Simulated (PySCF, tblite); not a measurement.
**C6H17BNP: geometry, infrared bands and NMR shifts**

Aim: predict the infrared bands and NMR shifts of C6H17BNP (`C[N+]1(C)CCCC[B@@H-]1P`).

Computed with tblite 0.8.0 and PySCF 2.14.0, with density-fitted response routines of our own, on a single molecule in the gas phase. Atoms count from 0, in the outputs and in this text.

### Step 1. Starting geometry

26 atoms, charge 0, multiplicity 1; geometry from: force field or distance geometry start.

Bonds of the start (Å): C0–N1 1.49, N1–C2 1.46, N1–C3 1.49, C3–C4 1.56, C4–C5 1.53, C5–C6 1.53, C6–B7 1.61, B7–P8 1.95, B7–N1 1.59, C0–H9 1.11, C0–H10 1.12, C0–H11 1.12, C2–H12 1.12, C2–H13 1.12, C2–H14 1.11, C3–H15 1.10, C3–H16 1.12, C4–H17 1.12, C4–H18 1.11, C5–H19 1.12, C5–H20 1.11, C6–H21 1.12, C6–H22 1.12, B7–H23 1.19, P8–H24 1.45, P8–H25 1.45.

### Step 2. Optimising the geometry with GFN2-xTB

The job: settings as JSON, then the geometry in Å.

```
{"job": {"kind": "relax", "xc": "GFN2-xTB", "basis": "xTB"}, "charge": 0, "multiplicity": 1}
C     -1.613000    -0.118100     0.922800
N     -0.791000    -0.033400    -0.313700
C     -1.654200     0.372600    -1.424400
C     -0.238100    -1.380500    -0.644300
C      0.810000    -1.903600     0.379300
C      1.989400    -0.938400     0.468800
C      1.537700     0.471600     0.853800
B      0.400300     1.010600    -0.150500
P     -0.209600     2.768300     0.442000
H     -1.020000    -0.307300     1.837200
H     -2.378300    -0.932000     0.841700
H     -2.188900     0.824700     1.097900
H     -2.153600     1.359200    -1.221200
H     -1.089600     0.461100    -2.383900
H     -2.482000    -0.355900    -1.589100
H      0.238900    -1.374300    -1.631000
H     -1.055800    -2.137300    -0.690700
H      1.183700    -2.895700     0.027100
H      0.356500    -2.054400     1.378600
H      2.713500    -1.310800     1.242400
H      2.526600    -0.896700    -0.499100
H      1.159200     0.473300     1.903300
H      2.416600     1.161300     0.826300
H      0.912900     1.153000    -1.218300
H      1.117600     3.358300     0.453800
H     -0.510000     3.246900    -0.895500
```

The run is started by

```bash
> OMP_NUM_THREADS=1 python probes_run.py task.json out
```

This one command runs all jobs of the session in turn.

Standard output:

```text
step      E/eV     max force
  0    -767.07510    1.267
  1    -767.26900    0.813
  2    -767.36250    0.550
  3    -767.38992    0.407
  4    -767.42604    0.439
  5    -767.43943    0.264
  6    -767.45029    0.176
  7    -767.45651    0.219
  8    -767.46199    0.186
  9    -767.46535    0.105
 10    -767.46801    0.112
 11    -767.47056    0.127
 12    -767.47323    0.133
 13    -767.47564    0.138
 14    -767.47784    0.107
 15    -767.47984    0.111
 16    -767.48149    0.092
 17    -767.48269    0.080
 18    -767.48365    0.075
 19    -767.48464    0.091
 20    -767.48576    0.092
 21    -767.48678    0.059
 22    -767.48751    0.052
 23    -767.48800    0.051
 24    -767.48838    0.059
 25    -767.48874    0.046
 26    -767.48906    0.036
 27    -767.48933    0.037
 28    -767.48955    0.033
 29    -767.48973    0.029
 30    -767.48988    0.027
 31    -767.48999    0.026
 32    -767.49009    0.021
 33    -767.49019    0.019
 34    -767.49030    0.023
 35    -767.49042    0.025
 36    -767.49054    0.024
 37    -767.49066    0.020
 38    -767.49078    0.022
 39    -767.49091    0.030
 40    -767.49105    0.041
 41    -767.49118    0.036
 42    -767.49131    0.020
 43    -767.49142    0.020
 44    -767.49154    0.025
 45    -767.49164    0.025
 46    -767.49173    0.023
 47    -767.49181    0.020
 48    -767.49191    0.024
 49    -767.49202    0.030
 50    -767.49215    0.025
 51    -767.49226    0.019
 52    -767.49234    0.018
 53    -767.49240    0.017
 54    -767.49245    0.017
 55    -767.49251    0.016
 56    -767.49257    0.015
 57    -767.49263    0.019
 58    -767.49268    0.023
 59    -767.49275    0.019
 60    -767.49282    0.018
 61    -767.49290    0.015
 62    -767.49297    0.017
 63    -767.49303    0.019
 64    -767.49308    0.015
 65    -767.49315    0.015
 66    -767.49321    0.015
 67    -767.49327    0.018
 68    -767.49333    0.024
 69    -767.49340    0.015
 70    -767.49345    0.016
 71    -767.49349    0.014
 72    -767.49353    0.012
 73    -767.49357    0.015
 74    -767.49362    0.014
 75    -767.49367    0.013
 76    -767.49370    0.010
 77    -767.49373    0.011
 78    -767.49377    0.012
 79    -767.49381    0.018
 80    -767.49386    0.018
 81    -767.49390    0.017
 82    -767.49395    0.017
 83    -767.49399    0.015
 84    -767.49402    0.012
 85    -767.49403    0.017
 86    -767.49405    0.010
```

Hardware: 1 thread of Intel Xeon at 2.50GHz, shared host.

Step by step: (not every step is listed)

| step | energy from step 0 (eV) | largest force (eV/Å) |
| --- | --- | --- |
| 0 | 0.0000 | 1.2668 |
| 1 | -0.1939 | 0.8134 |
| 2 | -0.2874 | 0.5499 |
| 3 | -0.3148 | 0.4069 |
| 4 | -0.3509 | 0.4395 |
| 5 | -0.3643 | 0.2637 |
| 6 | -0.3752 | 0.1764 |
| 7 | -0.3814 | 0.2191 |
| 8 | -0.3869 | 0.1864 |
| 15 | -0.4047 | 0.1107 |
| 22 | -0.4124 | 0.0520 |
| 29 | -0.4146 | 0.0286 |
| 36 | -0.4154 | 0.0244 |
| 43 | -0.4163 | 0.0204 |
| 50 | -0.4171 | 0.0247 |
| 57 | -0.4175 | 0.0189 |
| 64 | -0.4180 | 0.0152 |
| 71 | -0.4184 | 0.0136 |
| 78 | -0.4187 | 0.0118 |
| 81 | -0.4188 | 0.0168 |
| 82 | -0.4189 | 0.0171 |
| 83 | -0.4189 | 0.0150 |
| 84 | -0.4189 | 0.0117 |
| 85 | -0.4189 | 0.0173 |
| 86 | -0.4189 | 0.0098 |

Close pairs (by a distance rule), those that changed most:

```
  bond  before (Å)  after (Å)  change (Å)
P8–H24       1.452      1.380      -0.073
P8–H25       1.452      1.385      -0.067
 N1–B7       1.592      1.654      +0.062
 B7–P8       1.953      1.993      +0.041
C2–H12       1.124      1.089      -0.035
 C3–C4       1.556      1.525      -0.030
C5–H19       1.123      1.093      -0.030
C0–H11       1.119      1.089      -0.030
```

The final coordinates are the input of the step that follows.

### Step 3. Vibrational analysis with GFN2-xTB

The job: settings as JSON, then the geometry in Å.

```
{"job": {"kind": "ir", "xc": "GFN2-xTB", "basis": "xTB"}, "charge": 0, "multiplicity": 1}
C     -1.560931    -0.118913     0.919897
N     -0.790044    -0.064230    -0.322836
C     -1.701032     0.325934    -1.399973
C     -0.224610    -1.387714    -0.641789
C      0.794504    -1.893312     0.374141
C      1.980555    -0.940635     0.494259
C      1.516595     0.472612     0.848020
B      0.449168     1.027988    -0.240170
P     -0.331860     2.781056     0.297903
H     -0.907005    -0.333581     1.758685
H     -2.336976    -0.885953     0.856886
H     -2.022129     0.852256     1.093275
H     -2.092023     1.320964    -1.190623
H     -1.163046     0.361453    -2.344665
H     -2.530711    -0.380833    -1.483590
H      0.272437    -1.300344    -1.610480
H     -1.045573    -2.110261    -0.737255
H      1.138367    -2.874400     0.036348
H      0.328590    -2.034515     1.350819
H      2.675740    -1.325634     1.245142
H      2.507773    -0.909918    -0.461851
H      1.125970     0.475122     1.870573
H      2.392888     1.124962     0.865680
H      0.899840     1.077953    -1.343065
H      0.855359     3.350478     0.710746
H     -0.252892     3.412079    -0.932801
```

Standard output:

```text
mode    cm-1     km/mol
  1      55.5      9.17
  2     103.7      0.44
  3     164.4      0.31
  4     177.5      2.68
  5     233.5      0.49
  6     254.7      1.32
  7     263.5      1.04
  8     283.6      0.84
  9     314.4      0.33
 10     340.5      0.11
 11     399.0      0.32
 12     409.6      0.09
 13     441.0      2.73
 14     467.5      0.26
 15     534.7      2.10
 16     586.5     31.65
 17     671.5     20.12
 18     722.4      0.47
 19     744.2      2.73
 20     820.5      1.79
 21     852.1     48.15
 22     874.4      4.15
 23     910.4     16.01
 24     935.4      6.58
 25     969.9     24.45
 26     994.2     19.56
 27    1018.3     11.13
 28    1022.3     43.36
 29    1041.4     75.22
 30    1067.0      2.30
 31    1077.9     22.79
 32    1108.5     64.14
 33    1121.4      3.48
 34    1139.9      5.04
 35    1158.8      3.75
 36    1172.5     15.75
 37    1203.2     15.14
 38    1221.4      3.67
 39    1237.2      4.86
 40    1253.5      5.24
 41    1287.3      7.37
 42    1314.1      1.93
 43    1341.3      2.16
 44    1352.4      1.63
 45    1361.1      4.83
 46    1402.1      6.08
 47    1424.1     11.37
 48    1453.8      0.97
 49    1467.3      2.93
 50    1469.8      6.22
 51    1472.6      4.96
 52    1485.7     18.07
 53    1496.5      2.78
 54    1506.3      3.17
 55    1522.7      2.67
 56    2291.8    170.60
 57    2396.7    164.81
 58    2432.9    195.88
 59    2902.1     60.81
 60    2935.1     50.22
 61    2951.3     75.09
 62    2962.6     19.47
 63    2963.7     19.41
 64    2969.0     66.19
 65    2975.8     41.00
 66    2980.5     49.10
 67    2982.4     65.04
 68    2992.3     85.17
 69    3015.4      7.27
 70    3022.6     12.54
 71    3038.6     14.22
 72    3069.5      7.45
```

Hardware: 1 thread of Intel Xeon at 2.50GHz, shared host.

Which atoms move in the most intense modes:

```
cm⁻¹  km/mol                         atoms
1041    75.2            H23 41 %, H13 15 %
2292   170.6            H25 74 %, H24 23 %
2397   164.8            H24 72 %, H25 22 %
2433   195.9                      H23 90 %
2951    75.1                      H19 77 %
2969    66.2            H10 80 %, H14 13 %
2982    65.0  H22 36 %, H20 30 %, H17 11 %
2992    85.2            H18 70 %, H15 11 %
```

### Step 4. Shielding tensors: PBE0/pcSseg-1

Same as in step 3 but for these lines:

```diff
@@ -1,2 +1,2 @@
-{"job": {"kind": "ir", "xc": "GFN2-xTB", "basis": "xTB"}, "charge": 0, "multiplicity": 1}
+{"job": {"kind": "nmr", "xc": "PBE0", "basis": "pcSseg-1"}, "charge": 0, "multiplicity": 1}
 C     -1.560931    -0.118913     0.919897
```

With the program's defaults for keys left out, this is: GIAO PBE0/pcSseg-1 NMR shielding, non-relativistic, gas phase.

Standard output:

```text
coarse grid: 20832 points
cycle   1  E = -659.1269662769  dE =  9.564e-01  |g| = 5.279e-01  |ddm| = 4.372e+00
cycle   2  E = -659.1032436810  dE =  2.372e-02  |g| = 6.341e-01  |ddm| = 1.322e+00
cycle   3  E = -659.2056778584  dE = -1.024e-01  |g| = 5.506e-02  |ddm| = 7.391e-01
cycle   4  E = -659.2063378656  dE = -6.600e-04  |g| = 2.270e-02  |ddm| = 1.033e-01
cycle   5  E = -659.2064560573  dE = -1.182e-04  |g| = 5.981e-03  |ddm| = 3.155e-02
cycle   6  E = -659.2064641219  dE = -8.065e-06  |g| = 1.884e-03  |ddm| = 9.730e-03
final grid: 192704 points
cycle   7  E = -659.2599169466  dE = -9.456e-05  |g| = 1.166e-02  |ddm| = 5.376e-02
cycle   8  E = -659.2598940801  dE =  2.287e-05  |g| = 1.489e-02  |ddm| = 2.893e-02
cycle   9  E = -659.2599532517  dE = -5.917e-05  |g| = 1.543e-03  |ddm| = 1.792e-02
cycle  10  E = -659.2599537391  dE = -4.875e-07  |g| = 4.189e-04  |ddm| = 1.732e-03
cycle  11  E = -659.2599537718  dE = -3.266e-08  |g| = 9.648e-05  |ddm| = 3.281e-04
cycle  12  E = -659.2599537735  dE = -1.694e-09  |g| = 3.861e-05  |ddm| = 1.135e-04
cycle  13  E = -659.2599537739  dE = -3.574e-10  |g| = 3.530e-06  |ddm| = 3.817e-05
converged SCF energy = -659.2599537739

GIAO shielding tensors (ppm)
atom      isotropic    diamagn.    paramagn.     s11        s22        s33       span
  0 C      144.351     249.700    -105.349    119.532    132.557    180.963     61.431
  1 N      209.864     320.325    -110.461    193.206    214.846    221.542     28.336
  2 C      132.775     247.789    -115.014    104.272    111.189    182.865     78.593
  3 C      122.201     248.998    -126.797    101.435    106.586    158.583     57.149
  4 C      158.230     248.079     -89.849    148.293    157.576    168.820     20.527
  5 C      156.426     246.545     -90.119    153.028    156.763    159.487      6.459
  6 C      166.235     250.526     -84.291    151.848    165.124    181.733     29.885
  7 B      109.519     189.722     -80.203     93.350    103.371    131.836     38.486
  8 P      572.280     969.172    -396.892    469.202    614.767    632.873    163.671
  9 H       28.686      32.346      -3.660     24.583     28.097     33.379      8.796
 10 H       30.333      31.292      -0.959     26.588     27.208     37.204     10.616
 11 H       27.788      30.895      -3.107     21.533     28.790     33.040     11.507
 12 H       28.870      30.633      -1.763     23.285     29.179     34.145     10.860
 13 H       29.305      30.647      -1.342     25.568     26.411     35.934     10.366
 14 H       29.831      30.061      -0.230     25.963     26.782     36.748     10.786
 15 H       28.934      32.599      -3.666     24.836     27.954     34.011      9.175
 16 H       29.147      32.280      -3.133     24.129     28.698     34.615     10.486
 17 H       30.097      29.599       0.498     24.723     27.622     37.946     13.223
 18 H       30.016      31.674      -1.658     26.245     28.998     34.806      8.562
 19 H       29.774      29.595       0.179     24.590     27.451     37.282     12.692
 20 H       30.213      31.072      -0.860     26.481     27.817     36.340      9.859
 21 H       31.214      33.202      -1.988     28.406     30.614     34.622      6.216
 22 H       30.967      32.404      -1.438     25.087     30.046     37.767     12.681
 23 H       28.926      33.419      -4.493     26.129     28.936     31.712      5.583
 24 H       31.057      31.597      -0.540     25.050     29.250     38.873     13.823
 25 H       30.488      31.452      -0.964     24.816     28.095     38.553     13.737
```

Run time: 3.3 min. Hardware: 1 thread of Intel Xeon at 2.50GHz, shared host; peak memory 1.1 GiB.

The references, computed at this level on geometries of the same kind, shield at (ppm): ¹H TMS 31.72, ¹³C TMS 186.9, ¹⁵N NH3 267.7, ³¹P H3PO4 318.4, ¹¹B BF3·OEt2 100.1. Their shielding less the atom's gives the shift. The references are single molecules in the gas phase, so shifts against H2O, NH3, PH3, H3PO4 or CFCl3 are not on the usual liquid scales and can be off by tens of ppm. Atoms listed in one row are averaged.

```csv
atoms,environment,σ (ppm),δ (ppm),δ scaled to CDCl3
C3,sp3 CH2 bonded to N,122.2,64.7,61.3
C2,methyl carbon bonded to N,132.8,54.1,50.9
C0,methyl carbon bonded to N,144.4,42.6,39.6
C5,sp3 CH2 in a ring,156.4,30.5,27.9
C4,sp3 CH2 in a ring,158.2,28.7,26.1
C6,sp3 CH2 bonded to B,166.2,20.7,18.3
H23,"hydrogen on a boron bonded to C, N, P, in a 6-membered ring",28.93,2.79,–
H15,hydrogen on an sp3 CH2 bonded to N,28.93,2.78,2.73
"H9, H10, H11",hydrogen on a methyl carbon bonded to N,28.94,2.78,2.73
H16,hydrogen on an sp3 CH2 bonded to N,29.15,2.57,2.53
"H12, H13, H14",hydrogen on a methyl carbon bonded to N,29.34,2.38,2.35
H19,hydrogen on an sp3 CH2 in a ring,29.77,1.94,1.94
H18,hydrogen on an sp3 CH2 in a ring,30.02,1.70,1.71
H17,hydrogen on an sp3 CH2 in a ring,30.10,1.62,1.63
H20,hydrogen on an sp3 CH2 in a ring,30.21,1.50,1.52
"H24, H25",hydrogen on a phosphorus bonded to B,30.77,0.94,–
H22,hydrogen on an sp3 CH2 bonded to B,30.97,0.75,0.81
H21,hydrogen on an sp3 CH2 bonded to B,31.21,0.50,0.58
N1,donor nitrogen of a Lewis adduct,209.9,57.9,–
B7,"boron bonded to C, N, P, H, in a 6-membered ring",109.5,-9.5,–
P8,"phosphorus bonded to B, 2 H",572.3,-253.9,–
```

The scaled column applies a straight-line fit of computed shieldings to shifts measured in CDCl3 (root-mean-square error 0.16 ppm for H, 1.9 ppm for C).

Charges from the same density, by scheme (e):

```
atoms  Mulliken    IAO  Hirshfeld  ESP fit
   C0     -0.08  -0.31      -0.06    -0.24
   N1     -0.68  -0.01       0.04     0.38
   C2     -0.07  -0.30      -0.05    -0.56
   C3     -0.04  -0.15       0.00    -0.25
   C4     -0.22  -0.26      -0.07     0.00
   C5     -0.21  -0.24      -0.07    -0.13
   C6     -0.39  -0.38      -0.15    -0.06
   B7     -0.06  -0.21      -0.02     0.22
   P8     -0.20  -0.06      -0.07    -0.63
```

Mayer bond orders: C0–N1 0.90, N1–C2 0.92, N1–C3 0.88, C3–C4 1.05, C4–C5 1.04, C5–C6 1.06, C6–B7 0.96, B7–P8 1.05, B7–N1 0.55.

Ring of atoms N1, C3, C4, C5, C6, B7: NICS(0) -2.8, NICS(1) -2.3, NICS(1)zz 2.4 ppm (means of both faces).

### Step 5. Outcome

| quantity | value |
| --- | --- |
| strongest single infrared mode (GFN2-xTB) | 2433 cm⁻¹, 196 km/mol |
| zero-point energy (GFN2-xTB) | 142.4 kcal/mol |
| ¹³C shifts against TMS (PBE0/pcSseg-1) | 64.7, 54.1, 42.6, 30.5, 28.7, 20.7 ppm |
| ¹H shifts against TMS (PBE0/pcSseg-1, means over atoms taken as alike) | 2.79, 2.78, 2.78, 2.57, 2.38, 1.94, 1.70, 1.62, 1.50, 0.94, 0.75, 0.50 ppm |
| ¹⁵N shifts against NH3 (PBE0/pcSseg-1) | 57.9 ppm |
| ¹¹B shifts against BF3·OEt2 (PBE0/pcSseg-1) | -9.5 ppm |
| ³¹P shifts against H3PO4 (PBE0/pcSseg-1) | -253.9 ppm |

**Reading.** Relaxing lowered the energy by 0.419 eV in 86 steps; the close pair that moved most is P8–H24, from 1.452 to 1.380 Å. All 72 modes are real, so the xTB geometry is a minimum. The strongest single mode, at 2433 cm⁻¹, moves mainly H23. Unscaled tight-binding wavenumbers are off by several per cent, some by more. Its intensities can rank the bands wrongly. C3 (sp3 CH2 bonded to N) lies farthest downfield among carbon, at 64.7 ppm; deshielded by the electronegative neighbour. At PBE0/pcSseg-1: Shielding is most anisotropic at P8 (span 164 ppm, paramagnetic term -397 ppm).
